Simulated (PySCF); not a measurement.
# BF3OEt2: NMR shifts at several levels of theory, part 2 of 2

PySCF 2.14.0. Atoms count from 0.

## Step 5: NMR shieldings: KT3/pcSseg-1

What the job is given:

```
{"job": {"kind": "nmr", "xc": "KT3", "basis": "pcSseg-1", "pop": false}, "charge": 0, "multiplicity": 1}
C      2.014884    -0.680652    -1.156676
C      1.122361    -0.557505     0.050801
O      0.053077     0.370004    -0.205509
C     -1.216990    -0.165247    -0.611383
C     -2.052072    -0.616112     0.561596
B      0.115674     1.805037     0.614059
F     -0.018899     1.450859     1.921973
F     -0.936453     2.489033     0.097700
F      1.347464     2.272349     0.287892
H      2.843636    -1.371427    -0.941522
H      1.467241    -1.066915    -2.029580
H      2.434114     0.303057    -1.409292
H      0.674251    -1.518504     0.346925
H      1.661730    -0.159984     0.919870
H     -1.704072     0.647044    -1.164215
H     -1.004074    -0.984145    -1.315582
H     -2.271728     0.229208     1.227061
H     -3.003150    -1.030324     0.195173
H     -1.546593    -1.397254     1.148878
```

Level: GIAO KT3/pcSseg-1 NMR shielding, non-relativistic, gas phase.

The program printed:

```text
coarse grid: 15976 points
cycle   1  E = -565.2974633531  dE =  8.096e-01  |g| = 1.194e+00  |ddm| = 3.610e+00
cycle   2  E = -564.9589463574  dE =  3.385e-01  |g| = 1.892e+00  |ddm| = 1.868e+00
cycle   3  E = -565.5259463752  dE = -5.670e-01  |g| = 9.827e-02  |ddm| = 1.194e+00
cycle   4  E = -565.5275191247  dE = -1.573e-03  |g| = 5.041e-02  |ddm| = 1.096e-01
cycle   5  E = -565.5281050640  dE = -5.859e-04  |g| = 1.089e-02  |ddm| = 4.445e-02
cycle   6  E = -565.5281232937  dE = -1.823e-05  |g| = 5.694e-03  |ddm| = 1.044e-02
cycle   7  E = -565.5281288079  dE = -5.514e-06  |g| = 1.121e-03  |ddm| = 3.823e-03
final grid: 155784 points
cycle   8  E = -565.6693888681  dE = -1.851e-04  |g| = 5.424e-02  |ddm| = 5.850e-02
cycle   9  E = -565.6684252506  dE =  9.636e-04  |g| = 9.518e-02  |ddm| = 7.654e-02
cycle  10  E = -565.6697968334  dE = -1.372e-03  |g| = 8.331e-03  |ddm| = 5.397e-02
cycle  11  E = -565.6698093224  dE = -1.249e-05  |g| = 9.706e-04  |ddm| = 5.945e-03
cycle  12  E = -565.6698094679  dE = -1.455e-07  |g| = 2.272e-04  |ddm| = 6.968e-04
cycle  13  E = -565.6698094781  dE = -1.021e-08  |g| = 6.103e-05  |ddm| = 2.242e-04
cycle  14  E = -565.6698094790  dE = -8.331e-10  |g| = 1.602e-05  |ddm| = 5.579e-05
converged SCF energy = -565.6698094790

GIAO shielding tensors (ppm)
atom      isotropic    diamagn.    paramagn.     s11        s22        s33       span
  0 C      166.839     247.892     -81.053    149.341    168.572    182.604     33.263
  1 C      115.570     249.438    -133.868     82.638     98.442    165.631     82.993
  2 O      247.714     408.767    -161.054    202.143    244.885    296.113     93.970
  3 C      114.501     248.355    -133.854     79.947     98.321    165.235     85.288
  4 C      168.743     249.572     -80.828    152.254    172.842    181.135     28.881
  5 B      100.506     194.395     -93.889     88.629    105.290    107.600     18.971
  6 F      329.366     473.395    -144.030    270.303    336.628    381.166    110.864
  7 F      334.440     472.008    -137.568    295.365    331.199    376.755     81.390
  8 F      330.377     471.796    -141.418    266.688    336.267    388.177    121.490
  9 H       30.427      27.890       2.538     26.471     27.107     37.704     11.232
 10 H       30.040      30.698      -0.658     25.850     29.211     35.059      9.209
 11 H       29.666      29.987      -0.321     25.013     29.521     34.464      9.450
 12 H       27.948      33.842      -5.894     22.681     29.031     32.131      9.450
 13 H       27.040      32.760      -5.720     22.471     27.830     30.819      8.349
 14 H       26.878      31.626      -4.749     22.853     26.344     31.436      8.583
 15 H       27.911      32.935      -5.024     22.275     28.770     32.686     10.411
 16 H       29.433      30.571      -1.138     24.656     29.997     33.646      8.990
 17 H       30.608      28.094       2.514     26.570     27.229     38.025     11.455
 18 H       29.991      31.815      -1.824     26.073     29.363     34.538      8.465
```

Wall time 48 s (1 thread, shared host).

This run: δ C1 67.3, C0 14.5, O2 81.3, B5 0.0, H12 3.88, H9 1.29 ppm (means over like atoms).

## Step 6: NMR shieldings: B3LYP/pcSseg-1

Same as in step 5 but for these lines:

```diff
@@ -1,2 +1,2 @@
-{"job": {"kind": "nmr", "xc": "KT3", "basis": "pcSseg-1", "pop": false}, "charge": 0, "multiplicity": 1}
+{"job": {"kind": "nmr", "xc": "B3LYP", "basis": "pcSseg-1", "pop": false}, "charge": 0, "multiplicity": 1}
 C      2.014884    -0.680652    -1.156676
```

Level: GIAO B3LYP/pcSseg-1 NMR shielding, non-relativistic, gas phase.

The program printed:

```text
coarse grid: 15976 points
cycle   1  E = -557.9806968602  dE =  8.445e-01  |g| = 9.551e-01  |ddm| = 3.561e+00
cycle   2  E = -557.8745171434  dE =  1.062e-01  |g| = 1.310e+00  |ddm| = 1.192e+00
cycle   3  E = -558.1269480836  dE = -2.524e-01  |g| = 5.714e-02  |ddm| = 6.583e-01
cycle   4  E = -558.1274407510  dE = -4.927e-04  |g| = 2.958e-02  |ddm| = 5.706e-02
cycle   5  E = -558.1276408270  dE = -2.001e-04  |g| = 4.479e-03  |ddm| = 2.231e-02
cycle   6  E = -558.1276450646  dE = -4.238e-06  |g| = 8.044e-04  |ddm| = 3.968e-03
final grid: 155784 points
cycle   7  E = -558.2088876811  dE = -8.346e-05  |g| = 8.767e-03  |ddm| = 2.532e-02
cycle   8  E = -558.2088736717  dE =  1.401e-05  |g| = 1.257e-02  |ddm| = 1.161e-02
cycle   9  E = -558.2089023560  dE = -2.868e-05  |g| = 1.362e-03  |ddm| = 6.863e-03
cycle  10  E = -558.2089026951  dE = -3.391e-07  |g| = 3.137e-04  |ddm| = 1.123e-03
cycle  11  E = -558.2089027162  dE = -2.107e-08  |g| = 3.366e-05  |ddm| = 2.440e-04
cycle  12  E = -558.2089027164  dE = -1.992e-10  |g| = 1.353e-05  |ddm| = 3.691e-05
converged SCF energy = -558.2089027164

GIAO shielding tensors (ppm)
atom      isotropic    diamagn.    paramagn.     s11        s22        s33       span
  0 C      164.063     246.749     -82.686    145.502    166.682    180.005     34.503
  1 C      111.329     248.098    -136.769     78.251     91.964    163.774     85.523
  2 O      254.267     409.300    -155.033    206.763    249.710    306.326     99.563
  3 C      110.352     246.883    -136.532     75.484     92.324    163.248     87.764
  4 C      166.218     248.593     -82.375    149.027    171.102    178.525     29.499
  5 B       97.831     192.134     -94.304     86.297    102.413    104.782     18.484
  6 F      333.214     473.046    -139.832    275.921    340.042    383.679    107.758
  7 F      338.240     471.688    -133.448    300.098    335.338    379.285     79.187
  8 F      334.301     471.498    -137.197    273.198    339.348    390.356    117.158
  9 H       30.493      27.878       2.616     26.458     27.100     37.922     11.464
 10 H       30.072      30.490      -0.418     25.792     29.247     35.177      9.386
 11 H       29.649      29.761      -0.112     24.869     29.532     34.547      9.679
 12 H       28.075      33.539      -5.464     22.820     29.125     32.280      9.460
 13 H       27.162      32.474      -5.312     22.604     27.933     30.950      8.346
 14 H       26.979      31.379      -4.401     22.942     26.438     31.556      8.615
 15 H       28.037      32.664      -4.628     22.387     28.869     32.854     10.466
 16 H       29.457      30.365      -0.908     24.589     30.022     33.761      9.171
 17 H       30.664      28.121       2.542     26.546     27.204     38.241     11.695
 18 H       30.051      31.571      -1.520     26.049     29.413     34.691      8.642
```

It took 36 s on 1 thread, shared host.

In short: δ C1 68.4, C0 14.1, O2 79.8, B5 0.0, H12 3.82, H9 1.32 ppm (means over like atoms).

## Step 7: Nuclear shieldings: mPW1PW91/pcSseg-1

Same as in step 6 but for these lines:

```diff
@@ -1,2 +1,2 @@
-{"job": {"kind": "nmr", "xc": "B3LYP", "basis": "pcSseg-1", "pop": false}, "charge": 0, "multiplicity": 1}
+{"job": {"kind": "nmr", "xc": "mPW1PW91", "basis": "pcSseg-1", "pop": false}, "charge": 0, "multiplicity": 1}
 C      2.014884    -0.680652    -1.156676
```

Method: GIAO mPW1PW91/pcSseg-1 NMR shielding, non-relativistic, gas phase.

The program printed:

```text
coarse grid: 15976 points
cycle   1  E = -557.8546753925  dE =  8.780e-01  |g| = 8.870e-01  |ddm| = 3.545e+00
cycle   2  E = -557.7957460717  dE =  5.893e-02  |g| = 1.133e+00  |ddm| = 1.047e+00
cycle   3  E = -557.9821412434  dE = -1.864e-01  |g| = 4.652e-02  |ddm| = 5.532e-01
cycle   4  E = -557.9824467489  dE = -3.055e-04  |g| = 2.645e-02  |ddm| = 4.848e-02
cycle   5  E = -557.9825982644  dE = -1.515e-04  |g| = 4.845e-03  |ddm| = 1.953e-02
cycle   6  E = -557.9826018094  dE = -3.545e-06  |g| = 2.187e-03  |ddm| = 4.100e-03
final grid: 155784 points
cycle   7  E = -558.0581262788  dE = -8.394e-05  |g| = 7.887e-03  |ddm| = 2.697e-02
cycle   8  E = -558.0581183451  dE =  7.934e-06  |g| = 1.051e-02  |ddm| = 9.631e-03
cycle   9  E = -558.0581374961  dE = -1.915e-05  |g| = 1.142e-03  |ddm| = 5.536e-03
cycle  10  E = -558.0581377356  dE = -2.394e-07  |g| = 2.997e-04  |ddm| = 1.024e-03
cycle  11  E = -558.0581377550  dE = -1.943e-08  |g| = 5.093e-05  |ddm| = 2.362e-04
cycle  12  E = -558.0581377555  dE = -5.011e-10  |g| = 9.618e-06  |ddm| = 4.598e-05
converged SCF energy = -558.0581377555

GIAO shielding tensors (ppm)
atom      isotropic    diamagn.    paramagn.     s11        s22        s33       span
  0 C      168.658     247.640     -78.982    150.619    171.509    183.846     33.227
  1 C      116.772     248.667    -131.895     83.716     97.529    169.070     85.354
  2 O      261.335     409.160    -147.825    213.947    256.373    313.684     99.737
  3 C      115.782     247.418    -131.636     80.985     97.785    168.577     87.592
  4 C      170.746     249.574     -78.828    153.957    175.737    182.543     28.585
  5 B      100.800     192.574     -91.773     89.588    105.205    107.608     18.020
  6 F      335.717     472.313    -136.596    279.044    343.699    384.408    105.364
  7 F      340.924     470.949    -130.024    303.164    339.574    380.036     76.872
  8 F      337.326     470.763    -133.438    277.133    343.674    391.170    114.037
  9 H       30.441      27.900       2.541     26.247     26.920     38.158     11.911
 10 H       30.011      30.283      -0.272     25.581     29.123     35.329      9.749
 11 H       29.579      29.585      -0.006     24.638     29.395     34.703     10.065
 12 H       28.029      33.372      -5.343     22.686     29.066     32.334      9.648
 13 H       27.113      32.375      -5.262     22.448     27.914     30.977      8.529
 14 H       26.935      31.352      -4.416     22.815     26.346     31.645      8.830
 15 H       27.989      32.550      -4.561     22.271     28.756     32.940     10.669
 16 H       29.397      30.194      -0.797     24.380     29.876     33.935      9.555
 17 H       30.601      28.185       2.416     26.322     27.000     38.480     12.159
 18 H       29.997      31.337      -1.340     25.855     29.292     34.845      8.990
```

Wall time 36 s (1 thread, shared host).

In short: δ C1 67.3, C0 13.8, O2 72.0, B5 0.0, H12 3.80, H9 1.31 ppm (means over like atoms).

## Step 8: Comparing the runs: NMR shifts

Isotropic shieldings (ppm), means over like atoms, with basis size and wall time:

| run | C1 | C0 | H12 | H9 | O2 | B5 | F6 | functions | time |
| --- | --- | --- | --- | --- | --- | --- | --- | --- | --- |
| PBE/pcSseg-1 | 110.8 | 166.3 | 27.30 | 29.92 | 245.4 | 94.8 | 324.7 | 203 | 58 s |
| KT2/pcSseg-1 | 114.9 | 168.9 | 27.27 | 29.89 | 246.3 | 99.9 | 326.8 | 203 | 49 s |
| KT3/pcSseg-1 | 115.0 | 167.8 | 27.44 | 30.03 | 247.7 | 100.5 | 331.4 | 203 | 48 s |
| B3LYP/pcSseg-1 | 110.8 | 165.1 | 27.56 | 30.06 | 254.3 | 97.8 | 335.3 | 203 | 36 s |
| mPW1PW91/pcSseg-1 | 116.3 | 169.7 | 27.52 | 30.00 | 261.3 | 100.8 | 338.0 | 203 | 36 s |

## Step 9: Results

This closing draws on all 2 parts.

| quantity | value |
| --- | --- |
| point group | C1 |
| rotational constants (main isotopes) | 1.69, 1.51, 1.04 GHz |
| 13C shifts against TMS (PBE/pcSseg-1, means over atoms taken as alike) | 69.3, 13.7 ppm |
| 1H shifts against TMS (PBE/pcSseg-1, means over atoms taken as alike) | 3.90, 1.27 ppm |
| 17O shifts against H2O (PBE/pcSseg-1) | 89.2 ppm |
| 11B shifts against BF3·OEt2 (PBE/pcSseg-1) | 0.0 ppm |
| 19F shifts against CFCl3 (PBE/pcSseg-1, means over atoms taken as alike) | -180.0 ppm |
| range of the shielding of O2 | 245.4 to 261.3 ppm |

**Reading.** Single values in the summary come from the first run of each kind that ended normally (PBE/pcSseg-1), which need not be the best level. The optimisation took 26 steps and gained 0.082 eV; among the close pairs (by a distance rule), O2–B5 changed most, from 1.700 to 1.654 Å. Across the 5 runs the shielding of O2 moves most, between 245.4 (PBE/pcSseg-1) and 261.3 ppm (mPW1PW91/pcSseg-1).
